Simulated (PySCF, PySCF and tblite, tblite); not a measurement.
# C6H8FNS: a path driven as rotation about a bond, and NMR exchange

How fast is rotation about a bond in C6H8FNS (`[H]/N=C1/C=C(SC)[C@H]1CF`), and when do the exchanging lines merge?

Programs: PySCF 2.14.0 with density-fitted response routines of our own, and tblite 0.8.0. All values are computed, except where a source is named. Atoms count from 0 throughout.

### 1 The starting structure

17 atoms, charge 0, multiplicity 1; geometry from: force field or distance geometry start.

Bonds of the start (Å): C0–H10 1.09, C0–H11 1.10, C0–H9 1.08, C0–S1 1.82, C2–C3 1.36, C2–C6 1.55, C3–C4 1.45, C3–H12 1.09, C4–C6 1.50, C4–N5 1.28, C6–C7 1.51, C6–H14 1.09, C7–F8 1.36, C7–H15 1.09, C7–H16 1.09, N5–H13 1.02, S1–C2 1.73.

### 2 GFN2-xTB relaxation, start minimum

The job: settings as JSON, then the geometry in Å.

```
{"job": {"xc": "GFN2-xTB", "basis": "xTB", "kind": "relax"}, "charge": 0, "multiplicity": 1}
C      3.100700    -0.365700     0.344600
S      1.717500    -1.261600    -0.421700
C      0.444500    -0.117800    -0.186700
C      0.338500     1.103600     0.412600
C     -1.069400     1.206700     0.076400
N     -1.973100     2.088500     0.289900
C     -1.036400    -0.104300    -0.654300
C     -1.916100    -1.186000    -0.076100
F     -3.208800    -0.877000    -0.378600
H      3.996600    -0.967900     0.276600
H      3.264700     0.582200    -0.174500
H      2.889700    -0.174400     1.405400
H      1.033100     1.722900     0.977100
H     -2.854200     1.785600    -0.126500
H     -1.184100     0.015900    -1.731000
H     -1.709600    -2.162300    -0.519900
H     -1.840800    -1.276500     1.010900
```

On the command line:

```console
$ OMP_NUM_THREADS=1 python ens_run.py task.json out
```

One launch serves the whole session.

The program printed:

```text
step      E/eV     max force
  0    -754.97434    2.523
  1    -755.02555    2.563
  2    -755.06870    0.308
  3    -755.07589    0.278
  4    -755.08571    0.241
  5    -755.09126    0.212
  6    -755.09864    0.179
  7    -755.10246    0.142
  8    -755.10585    0.131
  9    -755.10866    0.159
 10    -755.11097    0.130
 11    -755.11252    0.119
 12    -755.11356    0.080
 13    -755.11430    0.072
 14    -755.11480    0.045
 15    -755.11520    0.059
 16    -755.11563    0.062
 17    -755.11611    0.062
 18    -755.11652    0.055
 19    -755.11682    0.050
 20    -755.11714    0.044
 21    -755.11757    0.052
 22    -755.11813    0.067
 23    -755.11870    0.060
 24    -755.11917    0.066
 25    -755.11960    0.060
 26    -755.12010    0.076
 27    -755.12064    0.080
 28    -755.12107    0.054
 29    -755.12134    0.036
 30    -755.12152    0.035
 31    -755.12168    0.045
 32    -755.12181    0.036
 33    -755.12191    0.022
 34    -755.12200    0.023
 35    -755.12210    0.034
 36    -755.12224    0.041
 37    -755.12241    0.039
 38    -755.12261    0.044
 39    -755.12279    0.032
 40    -755.12294    0.026
 41    -755.12307    0.030
 42    -755.12323    0.043
 43    -755.12341    0.043
 44    -755.12359    0.031
 45    -755.12373    0.028
 46    -755.12384    0.027
 47    -755.12396    0.032
 48    -755.12408    0.027
 49    -755.12419    0.020
 50    -755.12429    0.022
 51    -755.12437    0.023
 52    -755.12447    0.021
 53    -755.12457    0.026
 54    -755.12465    0.024
 55    -755.12471    0.015
 56    -755.12474    0.012
 57    -755.12476    0.011
 58    -755.12478    0.009
 59    -755.12478    0.006
 60    -755.12479    0.006
 61    -755.12480    0.007
 62    -755.12480    0.006
 63    -755.12481    0.005
 64    -755.12481    0.007
 65    -755.12482    0.009
 66    -755.12483    0.012
 67    -755.12484    0.012
 68    -755.12485    0.011
 69    -755.12487    0.010
 70    -755.12488    0.008
 71    -755.12489    0.010
 72    -755.12490    0.007
 73    -755.12490    0.005
 74    -755.12490    0.005
 75    -755.12491    0.005
 76    -755.12491    0.005
 77    -755.12491    0.004
 78    -755.12491    0.004
 79    -755.12492    0.003
 80    -755.12492    0.005
 81    -755.12492    0.005
 82    -755.12493    0.005
 83    -755.12493    0.004
 84    -755.12493    0.004
 85    -755.12493    0.003
 86    -755.12493    0.003
```

Relaxing gained 0.151 eV and moved the atoms by 0.12 Å on average (rms).

### 3 Relaxed scan, rotation

The job: settings as JSON, then the geometry in Å.

```
{"job": {"xc": "GFN2-xTB", "basis": "xTB", "coordinate": [["t", [3, 4, 5, 13], 0.5], ["t", [6, 4, 5, 13], 0.5]], "kind": "drive"}, "charge": 0, "multiplicity": 1}
C      3.048263    -0.394762     0.357211
S      1.667737    -1.219614    -0.488373
C      0.430847    -0.055581    -0.227572
C      0.334749     1.144044     0.393780
C     -1.076221     1.271828     0.073851
N     -1.940274     2.136619     0.336592
C     -1.018608    -0.096557    -0.664190
C     -1.853124    -1.221620    -0.075459
F     -3.162114    -1.098145    -0.470841
H      3.910240    -1.046142     0.258867
H      3.240145     0.560258    -0.121446
H      2.795388    -0.258773     1.403968
H      1.019886     1.780568     0.917926
H     -2.873768     1.941326    -0.017375
H     -1.179964    -0.040209    -1.743364
H     -1.503773    -2.198531    -0.429074
H     -1.846407    -1.192679     1.019760
```

The program printed:

```text
point  coordinate     E/eV
  0    -75.900     -755.06966
  1    -61.800     -754.91087
  2    -47.400     -754.66387
  3    -32.000     -754.37578
  4    -15.000     -754.24464
  5      0.100     -754.24378
  6     14.900     -754.23572
  7     32.100     -754.34005
  8     47.400     -754.60921
  9     61.900     -754.84114
 10     76.000     -754.99105
 11     90.000     -755.03979
```

The highest point is number 6, 19.2 kcal/mol above the first.

### 4 Nudged elastic band, leg 1

The job, as its differences from that of step 3:

```diff
@@ -1,2 +1,2 @@
-{"job": {"xc": "GFN2-xTB", "basis": "xTB", "coordinate": [["t", [3, 4, 5, 13], 0.5], ["t", [6, 4, 5, 13], 0.5]], "kind": "drive"}, "charge": 0, "multiplicity": 1}
+{"job": {"xc": "GFN2-xTB", "basis": "xTB", "kind": "neb"}, "charge": 0, "multiplicity": 1}
 C      3.048263    -0.394762     0.357211
```

The program printed:

```text
image   E - E0 / eV
  0       0.0000
  1       0.1218
  2       0.8820
  3       0.2376
  4       0.0941
  5       0.0837
  6       0.0823
```

The highest point is number 2, 20.3 kcal/mol above the first.

### 5 Saddle search, leg 1

The job: settings as JSON, then the geometry in Å.

```
{"job": {"xc": "GFN2-xTB", "basis": "xTB", "kind": "saddle"}, "charge": 0, "multiplicity": 1}
C      3.038479    -0.368644     0.335578
S      1.677070    -1.238542    -0.497187
C      0.416230    -0.090743    -0.263765
C      0.304052     1.112255     0.340734
C     -1.121293     1.222376    -0.007512
N     -2.027283     2.020583     0.161091
C     -1.022952    -0.172163    -0.723481
C     -1.831469    -1.313242    -0.132263
F     -3.123851    -1.280371    -0.590651
H      3.910863    -1.009876     0.266875
H      3.221665     0.573568    -0.171530
H      2.772264    -0.203012     1.374840
H      0.995836     1.749289     0.859778
H     -2.748221     2.663023     0.322697
H     -1.167068    -0.136541    -1.804711
H     -1.413791    -2.282915    -0.430861
H     -1.880532    -1.245045     0.960366
```

The program printed:

```text
step      E/eV     max force
  0    -754.24290   0.0582
  1    -754.24331   0.0287
  2    -754.24333   0.0045
  3    -754.24333   0.0000
lowest wavenumbers (cm-1): -1042.3 51.5 66.7 95.7 130.2 149.3
```

Point group C1; 1 imaginary mode, 1042i cm⁻¹, carried by H13, N5. Steps downhill from it reached both ends.

At the saddle the angle C4–N5–H13 (178°) is nearly straight.

### 6 Shieldings, start: PBE0/pcSseg-1

The job: settings as JSON, then the geometry in Å.

```
{"job": {"kind": "nmr", "xc": "PBE0", "basis": "pcSseg-1", "pop": false}, "charge": 0, "multiplicity": 1}
C      3.048263    -0.394762     0.357211
S      1.667737    -1.219614    -0.488373
C      0.430847    -0.055581    -0.227572
C      0.334749     1.144044     0.393780
C     -1.076221     1.271828     0.073851
N     -1.940274     2.136619     0.336592
C     -1.018608    -0.096557    -0.664190
C     -1.853124    -1.221620    -0.075459
F     -3.162114    -1.098145    -0.470841
H      3.910240    -1.046142     0.258867
H      3.240145     0.560258    -0.121446
H      2.795388    -0.258773     1.403968
H      1.019886     1.780568     0.917926
H     -2.873768     1.941326    -0.017375
H     -1.179964    -0.040209    -1.743364
H     -1.503773    -2.198531    -0.429074
H     -1.846407    -1.192679     1.019760
```

The program printed:

```text
coarse grid: 15248 points
cycle   1  E = -785.3969155312  dE =  1.403e+00  |g| = 6.132e-01  |ddm| = 3.941e+00
cycle   2  E = -785.2650168203  dE =  1.319e-01  |g| = 1.007e+00  |ddm| = 1.690e+00
cycle   3  E = -785.4688244532  dE = -2.038e-01  |g| = 1.692e-01  |ddm| = 1.215e+00
cycle   4  E = -785.4753055041  dE = -6.481e-03  |g| = 6.204e-02  |ddm| = 2.159e-01
cycle   5  E = -785.4761054528  dE = -7.999e-04  |g| = 1.559e-02  |ddm| = 6.633e-02
cycle   6  E = -785.4761569474  dE = -5.149e-05  |g| = 4.195e-03  |ddm| = 2.088e-02
cycle   7  E = -785.4761600349  dE = -3.088e-06  |g| = 1.814e-03  |ddm| = 4.951e-03
final grid: 144568 points
cycle   8  E = -785.5369575785  dE = -3.820e-05  |g| = 1.028e-02  |ddm| = 3.888e-02
cycle   9  E = -785.5369398470  dE =  1.773e-05  |g| = 1.366e-02  |ddm| = 2.266e-02
cycle  10  E = -785.5369822933  dE = -4.245e-05  |g| = 1.160e-03  |ddm| = 1.335e-02
cycle  11  E = -785.5369825335  dE = -2.402e-07  |g| = 3.232e-04  |ddm| = 1.251e-03
cycle  12  E = -785.5369825515  dE = -1.802e-08  |g| = 1.801e-04  |ddm| = 5.232e-04
cycle  13  E = -785.5369825595  dE = -8.000e-09  |g| = 4.031e-05  |ddm| = 2.166e-04
cycle  14  E = -785.5369825599  dE = -3.413e-10  |g| = 1.448e-05  |ddm| = 5.140e-05
converged SCF energy = -785.5369825599

GIAO shielding tensors (ppm)
atom      isotropic    diamagn.    paramagn.     s11        s22        s33       span
  0 C      166.634     251.727     -85.093    155.663    158.212    186.028     30.365
  1 S      475.789    1056.961    -581.172    268.753    490.617    667.996    399.244
  2 C       17.178     263.445    -246.267   -104.725     11.690    144.569    249.295
  3 C       50.219     249.511    -199.293    -30.903     45.351    136.208    167.112
  4 C       19.076     255.261    -236.186    -81.906     20.273    118.859    200.765
  5 N      -32.573     320.083    -352.656   -310.337    -16.142    228.761    539.099
  6 C      126.697     251.014    -124.317    110.533    124.784    144.775     34.242
  7 C       98.676     244.196    -145.520     63.213     79.950    152.865     89.652
  8 F      421.205     469.459     -48.255    380.074    421.039    462.502     82.428
  9 H       29.411      27.883       1.528     24.495     26.409     37.331     12.836
 10 H       29.206      30.121      -0.915     24.503     27.062     36.053     11.550
 11 H       29.266      30.605      -1.339     24.449     27.322     36.028     11.579
 12 H       25.573      34.069      -8.496     23.612     24.302     28.805      5.193
 13 H       22.301      32.201      -9.900     15.932     24.007     26.965     11.033
 14 H       28.243      31.138      -2.896     26.197     28.126     30.405      4.208
 15 H       26.724      29.207      -2.482     21.225     28.285     30.662      9.437
 16 H       27.189      29.337      -2.148     23.477     28.066     30.023      6.546
```

Run time: 29 s. Hardware: 1 thread of Arm Neoverse V1, shared host; peak memory 0.9 GiB.

In short: HOMO -6.69 eV, LUMO -0.96 eV; dipole 3.89 D.

[end of part 1 of 2]
